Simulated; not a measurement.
**B3W: one candidate structure**

Aim: relax B3W from this start, Cu3Au (L1_2) type (Pm-3m, No. 221), and see where it ends.

Method: DFT PBE, scalar-relativistic, plane waves, PAW.

## 1. The structure to begin with

It takes space group Pm-3m (No. 221, cubic). The conventional cell has a = 3.260 Å, b = 3.260 Å, c = 3.260 Å, α = 90.00°, β = 90.00°, γ = 90.00°. B (site symmetry 4/mmm) has 8 B at 2.30 Å and 4 W at 2.30 Å as nearest neighbours. W (site symmetry m-3m) has 12 B at 2.30 Å as nearest neighbours.

As a file:

```cif
data_structure
_symmetry_space_group_name_H-M 'Pm-3m'
_symmetry_Int_Tables_number 221
_cell_length_a 3.2597
_cell_length_b 3.2597
_cell_length_c 3.2597
_cell_angle_alpha 90.000
_cell_angle_beta 90.000
_cell_angle_gamma 90.000
_cell_volume 34.63
loop_
_atom_site_label
_atom_site_type_symbol
_atom_site_symmetry_multiplicity
_atom_site_Wyckoff_symbol
_atom_site_fract_x
_atom_site_fract_y
_atom_site_fract_z
_atom_site_occupancy
B1 B 3 c 0.00000 0.50000 0.50000 1
W1 W 1 a 0.00000 0.00000 0.00000 1
```

This is candidate A: Cu3Au (L1_2) type (Pm-3m, No. 221).

## 2. Probe: one point at the start (candidate A)

input.yaml

```yaml
crystal:
  lattice:
    - [3.2596512641, 0.0, 0.0]
    - [0.0, 3.2596512641, 0.0]
    - [0.0, 0.0, 3.2596512641]
  atoms:
    - { symbol: B, position: [0.0, 0.5, 0.5] }
    - { symbol: B, position: [0.5, 0.0, 0.5] }
    - { symbol: B, position: [0.5, 0.5, 0.0] }
    - { symbol: W, position: [0.0, 0.0, 0.0] }
basis:
  ecutwfc: 420
kpoints:
  mp_grid: { grid: [6, 6, 6] }
hamiltonian:
  xc: pbe
scf:
  occupations: { method: gaussian, width: 0.1 }
  lower_state_search: "off"
output:
  forces: true
  stress: true
  eigenvalues: true
```

The run is started by

```bash
$ dft run input.yaml --threads 1 --pin off --max-ram 2560MiB --backend cpu --events-out ev --progress --plain --runs-dir out
```

Log (excerpt; [...] marks lines left out):

```text
Warning: RAYON_NUM_THREADS=1 ignored (pool sized by the plan → 1); use --threads N
[...]
Pseudopotentials: kind: paw
Pseudopotential: B, paw, valence charge 3, recommended cutoff 420 eV (normal), B.paw
Pseudopotential: W, paw, valence charge 14, recommended cutoff 420 eV (normal), W.paw
Functional definition: PBE
[...]
Crystal: 4 atoms, lattice volume = 34.635 Å³
Basis set: ecut = 420 eV, 691 PW (Γ), exchange–correlation on 48×48×48 points (8 copies of the dense FFT grid, shifted against one another)
Bands: 16, of which v1, the nominal top of the filled ones, is band 12 counted from 1 (11 counted from 0)
Symmetry: 48 space group operations
Space group: Pm-3m (ITA 221), of the structure as read, at distance tolerance 3.3e-5 Å
[...]
E sigma→0 (E₀):  -10849.296577 eV
Entropy (-TS):   -0.008458 eV (-2.115 meV/atom)
Fermi energy:    18.111186 eV
[...]
--- Forces (eV/Å), atoms counted from 1 ---
  atom   1  B      0.00000000     0.00000000    -0.00000000
  atom   2  B      0.00000000    -0.00000000     0.00000000
  atom   3  B      0.00000000    -0.00000000     0.00000000
  atom   4  W     -0.00000000     0.00000000     0.00000000
[...]
--- Stress (GPa, compression-positive) ---
        0.732097       0.000000       0.000000
        0.000000       0.732097       0.000000
        0.000000       0.000000       0.732097
  P = ⅓ Tr σ = 0.7321 GPa (7.321 kbar)
--- Band table (eV; the first three rows and the last of 20) ---
  k-point 0: bands = ["-56.7928", "-21.1145", "-21.1145", "-21.1145", "2.5830", "11.1099", "11.1099", "13.5720", "13.5720", "13.5720", "17.3370", "17.3370", "17.3370", "20.4612", "20.4612", "20.4612"]
[...]
```

Wall time 0.51 s (1 thread of Intel Xeon 6975P-C (Granite Rapids), shared host); peak memory 0.32 GiB.

Read-out: pressure 0.7 GPa, largest force 0.00 eV/Å, gap on this mesh none (metal). The gap decides the next run's mesh: 14×14×14 points.

## 3. The relaxation (candidate A)

Edit input.yaml of step 2 so:

```diff
@@ -13,3 +13,3 @@
 kpoints:
-  mp_grid: { grid: [6, 6, 6] }
+  mp_grid: { grid: [14, 14, 14] }
 hamiltonian:
@@ -18,3 +18,2 @@
   occupations: { method: gaussian, width: 0.1 }
-  lower_state_search: "off"
 output:
@@ -23 +22,6 @@
   eigenvalues: true
+relax:
+  adjacent_minimum: "off"
+  f_tol: 0.01
+  max_steps: 80
+  cell: { stress_tol: 0.05 }
```

The run is started by

```bash
$ dft run input.yaml --threads 1 --pin off --max-ram 2560MiB --backend cpu --events-out ev --progress --plain --runs-dir out
```

Log:

```text
Warning: RAYON_NUM_THREADS=1 ignored (pool sized by the plan → 1); use --threads N
Engine: dft, x86_64-unknown-linux-gnu
[... 4 set-up lines as earlier in the session ...]
  parameter kappa = 0.804
  parameter beta = 0.06672455060314922
  exchange = pbe_x(kappa = kappa, mu = beta*pi^2/3)
  correlation = pbe_c(beta = beta)
Crystal: 4 atoms, lattice volume = 34.635 Å³
Basis set: ecut = 420 eV, 691 PW (Γ), exchange–correlation on 48×48×48 points (8 copies of the dense FFT grid, shifted against one another)
Bands: 16, of which v1, the nominal top of the filled ones, is band 12 counted from 1 (11 counted from 0)
[... 2 set-up lines as earlier in the session ...]
k-points: 120 of 2744
Non-local potential: B, projectors of the file, l = 0: 2, l = 1: 2, l = 2: 1
Non-local potential: W, projectors of the file, l = 0: 3, l = 1: 2, l = 2: 2, l = 3: 1
PAW form: soft (Blöchl's): semilocal exchange-correlation on the pseudo side does not see the compensation charge
PAW one-centre angular grid: B, 110 points (default); XC on 64 Gauss nodes
PAW one-centre angular grid: W, 590 points (default); XC on 64 Gauss nodes
Initial density: superposition of atomic densities (neutral atoms: chi_scale 0, normalization atom), corrected by the library's trained network
Initial wavefunctions: pseudopotential atomic-orbital guess
Functional: x = pbe(κ = 0.804, μ = 0.2195149727645171), c = pbe(β = 0.06672455060314922)
SCF iter   1: F=—  HF=-10849.295768 eV  |F-HF|=—  |Δ(HF+E_count)|=         —  Δρ=5.64e-3  dr2=6.79e-3  ethr=1.77e-3  ⟨swp⟩=5.0  Hψ=10092  notcnv=0
preconditioner: auto → none  [metal: Δε(μ)=0.061 eV  Ē_g=8.924 eV  σ=0.100 eV  W_gap=0.32  n_scr=6 (ndim 8)  ℏωp=24.4 eV  f_vac=0.000  D(μ)=1.32/eV (n_scr^D=6)  sad-step TF]
SCF iter   2: F=—  HF=-10849.295499 eV  |F-HF|=—  |Δ(HF+E_count)|=   2.69e-4  Δρ=3.35e-3  dr2=3.12e-3  ethr=2.95e-5  ⟨swp⟩=1.0  Hψ=2880  notcnv=0
SCF iter   3: F=—  HF=-10849.294951 eV  |F-HF|=—  |Δ(HF+E_count)|=   5.48e-4  Δρ=2.87e-4  dr2=1.68e-5  ethr=1.36e-5  ⟨swp⟩=2.0  Hψ=2678  notcnv=0
SCF iter   4: F=—  HF=-10849.294964 eV  |F-HF|=—  |Δ(HF+E_count)|=   1.35e-5  Δρ=4.45e-5  dr2=2.41e-7  ethr=7.29e-8  ⟨swp⟩=2.2  Hψ=2693  notcnv=0
iter 5 did not close the SCF: its close was put off for the readings that it lacked (scf_convergence_deferred on its scf_iter line)
SCF iter   5: F=-10849.294965 eV  HF=-10849.294965 eV  |F-HF|=8.00e-11  |Δ(HF+E_count)|=   1.74e-7  Δρ=3.70e-6  dr2=2.11e-9  ethr=1.05e-9  ⟨swp⟩=2.3  Hψ=2815  notcnv=0
SCF iter   6: F=-10849.294965 eV  HF=-10849.294965 eV  |F-HF|=7.09e-11  |Δ(HF+E_count)|=  4.66e-10  Δρ=5.10e-7  dr2=8.21e-11  ethr=9.15e-12  ⟨swp⟩=2.6  Hψ=6153  notcnv=0
SCF 1 converged in 6 iterations: F = -10849.294965 eV  dr2 = 8.21e-11
relax step   1: F+E_penalty+E_count = -10849.29496452 eV  Δ(F+E_penalty+E_count) = +0.000e0 eV  max|allowed force component| = 2.063e-30 eV/Å  Δτ_max = 0.0000 Å  P = +0.741 GPa  Ω = 34.635 Å³  (6 SCF iters, dr2 threshold 1.00e-7 eV, accepted)
Crystal: 4 atoms, lattice volume = 34.731 Å³
Initial density: handed on by an earlier stage of this run
Initial wavefunctions: those handed on with the density
iter 1 solved again at ethr=7.18e-8 eV; its pass at ethr=3.10e-3 eV (dr2=1.65e-5 eV) is discarded
SCF iter   1: F=—  HF=-10849.295014 eV  |F-HF|=—  |Δ(HF+E_count)|=         —  Δρ=2.18e-4  dr2=1.74e-5  ethr=7.18e-8  ⟨swp⟩=2.0  Hψ=11310  notcnv=0
preconditioner: auto → none  [metal: Δε(μ)=0.023 eV  Ē_g=8.897 eV  σ=0.100 eV  W_gap=0.13  n_scr=6 (ndim 8)  ℏωp=24.4 eV  f_vac=0.000  D(μ)=1.32/eV (n_scr^D=6)]
SCF iter   2: F=—  HF=-10849.295021 eV  |F-HF|=—  |Δ(HF+E_count)|=   7.48e-6  Δρ=8.22e-5  dr2=1.87e-6  ethr=7.18e-8  ⟨swp⟩=2.1  Hψ=2452  notcnv=0
iter 3 did not close the SCF: its close was put off for the readings that it lacked (scf_convergence_deferred on its scf_iter line)
SCF iter   3: F=-10849.295021 eV  HF=-10849.295021 eV  |F-HF|=1.45e-8  |Δ(HF+E_count)|=   5.20e-7  Δρ=1.05e-5  dr2=2.74e-8  ethr=8.14e-9  ⟨swp⟩=2.2  Hψ=2683  notcnv=0
iter 4 did not close the SCF: its close was put off for the readings that it lacked (scf_convergence_deferred on its scf_iter line)
SCF iter   4: F=-10849.295021 eV  HF=-10849.295021 eV  |F-HF|=6.00e-11  |Δ(HF+E_count)|=   2.45e-9  Δρ=1.86e-6  dr2=4.85e-10  ethr=1.19e-10  ⟨swp⟩=2.2  Hψ=2742  notcnv=0
iter 5 did not close the SCF: its close was put off for the readings that it lacked (scf_convergence_deferred on its scf_iter line)
SCF iter   5: F=-10849.295021 eV  HF=-10849.295021 eV  |F-HF|=7.28e-12  |Δ(HF+E_count)|=  7.46e-11  Δρ=1.55e-7  dr2=4.96e-12  ethr=2.11e-12  ⟨swp⟩=2.2  Hψ=2667  notcnv=0
SCF iter   6: F=-10849.295021 eV  HF=-10849.295021 eV  |F-HF|=5.46e-12  |Δ(HF+E_count)|=  3.64e-12  Δρ=1.84e-8  dr2=3.51e-14  ethr=1.00e-12  ⟨swp⟩=1.0  Hψ=4320  notcnv=0
SCF 2 converged in 6 iterations: F = -10849.295021 eV  dr2 = 3.51e-14
relax step   2: F+E_penalty+E_count = -10849.29502089 eV  Δ(F+E_penalty+E_count) = -5.637e-5 eV  max|allowed force component| = 2.432e-30 eV/Å  Δτ_max = 0.0000 Å  P = -0.048 GPa  Ω = 34.731 Å³  energy of the carried Pulay correction = -1.505e-4 eV  (6 SCF iters, dr2 threshold 4.00e-7 eV, accepted)
Initial wavefunctions: pseudopotential atomic-orbital guess (no wavefunctions were taken with the density)
iter 1 solved again at ethr=5.09e-9 eV; its pass at ethr=3.10e-3 eV (dr2=1.17e-6 eV) is discarded
SCF iter   1: F=—  HF=-10849.295137 eV  |F-HF|=—  |Δ(HF+E_count)|=         —  Δρ=7.12e-6  dr2=2.39e-9  ethr=5.09e-9  ⟨swp⟩=3.5  Hψ=16071  notcnv=0
preconditioner: auto → none  [metal: Δε(μ)=0.021 eV  Ē_g=8.897 eV  σ=0.100 eV  W_gap=0.11  n_scr=6 (ndim 8)  ℏωp=24.4 eV  f_vac=0.000  D(μ)=1.33/eV (n_scr^D=6)]
SCF iter   2: F=—  HF=-10849.295148 eV  |F-HF|=—  |Δ(HF+E_count)|=   1.15e-5  Δρ=3.71e-6  dr2=5.48e-10  ethr=1.04e-11  ⟨swp⟩=2.1  Hψ=3221  notcnv=0
iter 3 did not close the SCF: its close was put off for the readings that it lacked (scf_convergence_deferred on its scf_iter line)
SCF iter   3: F=-10849.295148 eV  HF=-10849.295148 eV  |F-HF|=9.09e-12  |Δ(HF+E_count)|=   1.91e-9  Δρ=3.61e-7  dr2=1.10e-11  ethr=2.38e-12  ⟨swp⟩=2.1  Hψ=2873  notcnv=0
iter 4 did not close the SCF: its close was put off for the readings that it lacked (scf_convergence_deferred on its scf_iter line)
SCF iter   4: F=-10849.295148 eV  HF=-10849.295148 eV  |F-HF|=5.46e-12  |Δ(HF+E_count)|=  1.82e-11  Δρ=5.03e-8  dr2=2.03e-13  ethr=1.00e-12  ⟨swp⟩=1.0  Hψ=1920  notcnv=0
iter 5 did not close the SCF: its close was put off for the readings that it lacked (scf_convergence_deferred on its scf_iter line)
SCF iter   5: F=-10849.295148 eV  HF=-10849.295148 eV  |F-HF|=0.00e0  |Δ(HF+E_count)|=  1.82e-12  Δρ=5.73e-9  dr2=1.21e-14  ethr=1.00e-12  ⟨swp⟩=1.0  Hψ=1920  notcnv=0
iter 6 did not close the SCF: its close was put off for the readings that it lacked (scf_convergence_deferred on its scf_iter line)
SCF iter   6: F=-10849.295148 eV  HF=-10849.295148 eV  |F-HF|=0.00e0  |Δ(HF+E_count)|=  3.64e-12  Δρ=1.51e-9  dr2=1.35e-15  ethr=1.00e-12  ⟨swp⟩=1.0  Hψ=1920  notcnv=0
SCF iter   7: F=-10849.295148 eV  HF=-10849.295148 eV  |F-HF|=1.82e-12  |Δ(HF+E_count)|=  1.82e-12  Δρ=3.10e-10  dr2=2.50e-17  ethr=1.00e-12  ⟨swp⟩=1.1  Hψ=4334  notcnv=0
SCF 3 converged in 7 iterations: F = -10849.295148 eV  dr2 = 2.50e-17
relax step   3: F+E_penalty+E_count = -10849.29514844 eV  Δ(F+E_penalty+E_count) = -1.276e-4 eV  max|allowed force component| = 4.602e-30 eV/Å  Δτ_max = 0.0000 Å  P = -0.045 GPa  Ω = 34.731 Å³  stress off target by 4.50e-2 GPa  SCF on the basis re-selected at this cell (its energy is not comparable with the rows above)  (7 SCF iters)
basis re-selected at this cell: Δ(F+E_penalty+E_count) = -1.276e-4 eV, ΔP = +0.004 GPa vs the last step (what re-selecting the basis moved, of the pressure what is left beyond the Pulay correction that the steps carried, after the strain that the cell walked since its last selection, with what the two solves' SCF thresholds leave and, on support functions, any second-order correction that the steps lacked; it is no measure of the basis error at this ecutwfc). This SCF's stress stands 4.50e-2 GPa from its target on what of the cell is left free (relax.cell.stress_tol is 5.00e-2 GPa) and its largest allowed force component is 4.60e-30 eV/Å (relax.f_tol is 1.00e-2 eV/Å): within both
SCF converged after 7 iterations
Free energy (F): -10849.295148 eV
Harris-Foulkes:  -10849.295148 eV  (|F-HF|=1.82e-12)
Internal energy: -10849.288520 eV  (E = F + TS)
E sigma→0 (E₀):  -10849.291834 eV
Entropy (-TS):   -0.006628 eV (-1.657 meV/atom)
Fermi energy:    17.906251 eV
--- Per-component energies (eV) ---
  E_band       = -67.848384
  E_kinetic    = 594.676051
  E_local      = -844.563517  (includes V_loc(G=0)·N_el)
  E_nonlocal   = 34.967711
  E_hartree    = 317.012708
  E_xc         = -363.584142
  E_vxc        = -353.743472  (∫ρ·V_xc dr)
  E_paw        = -8798.204788  (= ΣΔE_a)
  E_vpaw       = -133.210501  (= ΣTr[D̂ρ^β])
  E_aug_tail   = -0.000073  (compensation charges beyond the density's cutoff)
  E_ewald      = -1789.592471
  E_smearing   = -0.006628  (= −TS)
  E_closure    = -0.000000  (closes the sum)
  Σ components = -10849.295148   (vs F -10849.295148, Δ=0.00e0)
--- Forces (eV/Å), atoms counted from 1 ---
  atom   1  B     -0.00000000     0.00000000     0.00000000
  atom   2  B     -0.00000000    -0.00000000     0.00000000
  atom   3  B      0.00000000    -0.00000000     0.00000000
  atom   4  W     -0.00000000     0.00000000     0.00000000
  max |Σ_I F_I| component: 4.80e-30 eV/Å
--- Stress (GPa, compression-positive) ---
       -0.044996      -0.000000       0.000000
       -0.000000      -0.044996       0.000000
        0.000000       0.000000      -0.044996
  P = ⅓ Tr σ = -0.0450 GPa (-0.450 kbar)
--- Band table (eV; the first three rows and the last of 120) ---
  k-point 0: bands = ["-56.8666", "-21.1860", "-21.1860", "-21.1860", "2.5536", "11.0636", "11.0636", "13.5284", "13.5284", "13.5284", "17.2693", "17.2693", "17.2693", "20.4019", "20.4019", "20.4019"]
  k-point 1: bands = ["-56.8663", "-21.1964", "-21.1848", "-21.1848", "2.6317", "10.8686", "11.0887", "13.4315", "13.4315", "13.6341", "17.1907", "17.1907", "17.2849", "20.1285", "20.7362", "20.7362"]
  k-point 2: bands = ["-56.8654", "-21.2254", "-21.1816", "-21.1816", "2.8628", "10.3263", "11.1613", "13.1660", "13.1660", "13.9707", "17.0861", "17.0861", "17.3292", "19.5193", "21.5493", "21.5493"]
  k-point 119: bands = ["-56.8471", "-21.3451", "-21.3451", "-21.3451", "8.8946", "8.8946", "8.8946", "10.1255", "12.4869", "12.4869", "12.4869", "19.3369", "19.3369", "21.1335", "23.9084", "23.9084"]
--- Relaxed structure (2 steps of the walk, 2 accepted, 1 SCFs on fresh bases) ---
  F+E_penalty+E_count = -10849.29514844 eV   max|allowed force component| = 4.602e-30 eV/Å   (the final SCF, on the basis selected at the relaxed cell)
  cell:  # Å, volume = 34.7309 Å³
    - [3.262660417162196, -8.024708101613483e-35, 1.6049416203226965e-35]
    - [-4.81482486096809e-35, 3.262660417162196, 0.0]
    - [-3.209883240645393e-35, 0.0, 3.262660417162196]
  atoms:
    - { symbol: B, position: [3.5100314177819433e-37, 0.49999999999999994, 0.49999999999999994] }
    - { symbol: B, position: [0.49999999999999994, 4.8082622161403715e-39, 0.49999999999999994] }
    - { symbol: B, position: [0.49999999999999994, 0.49999999999999994, 4.808262216139636e-38] }
    - { symbol: W, position: [1.7790570199716654e-37, 1.202065554034909e-37, 9.616524432279275e-39] }
```

Wall time 6.4 s (1 thread of Intel Xeon 6975P-C (Granite Rapids), shared host); peak memory 0.41 GiB.

Step by step:

| step | energy from step 1 (eV/cell) | largest force component (eV/Å) | pressure (GPa) | volume (Å³) |
| --- | --- | --- | --- | --- |
| 1 | 0.0000 | 0.0000 | 0.74 | 34.63 |
| 2 | -0.0001 | 0.0000 | -0.05 | 34.73 |
| 3 | -0.0002 | 0.0000 | -0.04 | 34.73 |

Step 1 is the start. Step 3 repeats the geometry before it on a plane-wave basis chosen anew for that cell, so its energy need not be comparable with the rows above.

|  | before | after | change |
| --- | --- | --- | --- |
| a (Å) | 3.260 | 3.263 | +0.1 % |
| b (Å) | 3.260 | 3.263 | +0.1 % |
| c (Å) | 3.260 | 3.263 | +0.1 % |
| volume (Å³/atom) | 8.66 | 8.68 | +0.3 % |
| shortest distance (Å) | 2.305 | 2.307 | +0.1 % |
| space group (0.01 Å) | Pm-3m | Pm-3m | same |

The run keeps the 48 symmetry operations of the start, so it could not have lowered the symmetry.

## 4. Changing settings: preconditioner ldos, chi_scale 0.3

Edit input.yaml of step 3 so:

```diff
@@ -18,6 +18,8 @@
   occupations: { method: gaussian, width: 0.1 }
+  mixing: { preconditioner: ldos }
+  initial_density: { chi_scale: 0.3 }
 output:
   forces: true
+  eigenvalues: true
   stress: true
-  eigenvalues: true
 relax:
```

The run is started by

```bash
$ dft run input.yaml --threads 1 --pin off --max-ram 2560MiB --backend cpu --events-out ev --progress --plain --runs-dir out
```

Log (excerpt; [...] marks lines left out):

```text
Warning: RAYON_NUM_THREADS=1 ignored (pool sized by the plan → 1); use --threads N
[...]
[... 4 set-up lines as earlier in the session ...]
[...]
Crystal: 4 atoms, lattice volume = 34.635 Å³
[...]
  cell:  # Å, volume = 34.7309 Å³
    - [3.262660784110735, 4.0123540508067415e-35, -2.407412430484045e-35]
    - [8.024708101613482e-36, 3.262660784110735, 4.012354050806741e-36]
    - [2.407412430484045e-35, 4.012354050806741e-36, 3.262660784110735]
  atoms:
    - { symbol: B, position: [3.5100314177819366e-37, 0.5, 0.5] }
    - { symbol: B, position: [0.5, 4.8082622161387845e-39, 0.5] }
    - { symbol: B, position: [0.5, 0.5, 4.808262216139636e-38] }
    - { symbol: W, position: [1.7790570199716652e-37, 1.202065554034909e-37, 9.616524432279275e-39] }
```

Run time: 6.3 s. Hardware: 1 thread of Intel Xeon 6975P-C (Granite Rapids), shared host; peak memory 0.39 GiB.

| run | ending | energy change | pressure (GPa) | gap (eV) | force (eV/Å) | cycles | time |
| --- | --- | --- | --- | --- | --- | --- | --- |
| step 3 | converged | 0 | 0.0 | 0.00 | 0.00 | - | 6.4 s |
| variant | converged | 0.0 meV/atom | 0.0 | 0.00 | 0.00 | - | 6.3 s |

With the changed mixing and start the energy agrees within 0.5 meV/atom.

## 5. Reference for the rattle test (candidate A)

input.yaml

```yaml
crystal:
  lattice:
    - [-3.2626604172, 0.0, 0.0]
    - [0.0, 0.0, -3.2626604172]
    - [0.0, -6.5253208343, 0.0]
  atoms:
    - { symbol: B, position: [1.0, 0.5, 0.75] }
    - { symbol: B, position: [1.0, 0.5, 0.25] }
    - { symbol: B, position: [0.5, 0.5, 1.0] }
    - { symbol: B, position: [0.5, 0.5, 0.5] }
    - { symbol: B, position: [0.5, 1.0, 0.75] }
    - { symbol: B, position: [0.5, 1.0, 0.25] }
    - { symbol: W, position: [1.0, 1.0, 1.0] }
    - { symbol: W, position: [1.0, 1.0, 0.5] }
basis:
  ecutwfc: 420
kpoints:
  mp_grid: { grid: [8, 8, 4] }
hamiltonian:
  xc: pbe
scf:
  occupations: { method: gaussian, width: 0.1 }
output:
  forces: true
  stress: true
  eigenvalues: true
```

The run is started by

```bash
$ dft run input.yaml --threads 1 --pin off --max-ram 2560MiB --backend cpu --events-out ev --progress --plain --runs-dir out
```

Log (excerpt; [...] marks lines left out):

```text
Warning: RAYON_NUM_THREADS=1 ignored (pool sized by the plan → 1); use --threads N
[...]
[... 4 set-up lines as earlier in the session ...]
[...]
Crystal: 8 atoms, lattice volume = 69.462 Å³
[...]
  atom   5  B      0.00000000     0.00000000     0.00000000
  atom   6  B      0.00000000     0.00000000     0.00000000
  atom   7  W     -0.00000000     0.00000000     0.00000000
  atom   8  W     -0.00000000     0.00000000     0.00000000
[...]
--- Stress (GPa, compression-positive) ---
        0.231092       0.000000       0.000000
        0.000000       0.231092       0.000000
        0.000000       0.000000       0.231092
  P = ⅓ Tr σ = 0.2311 GPa (2.311 kbar)
--- Band table (eV; the first three rows and the last of 45) ---
[...]
```

Wall time 2.4 s (1 thread of Intel Xeon 6975P-C (Granite Rapids), shared host); peak memory 0.4 GiB.

The cell is 2 times the relaxed one, so that distortions of longer period can show.

(Part 1 of 3 ends here.)
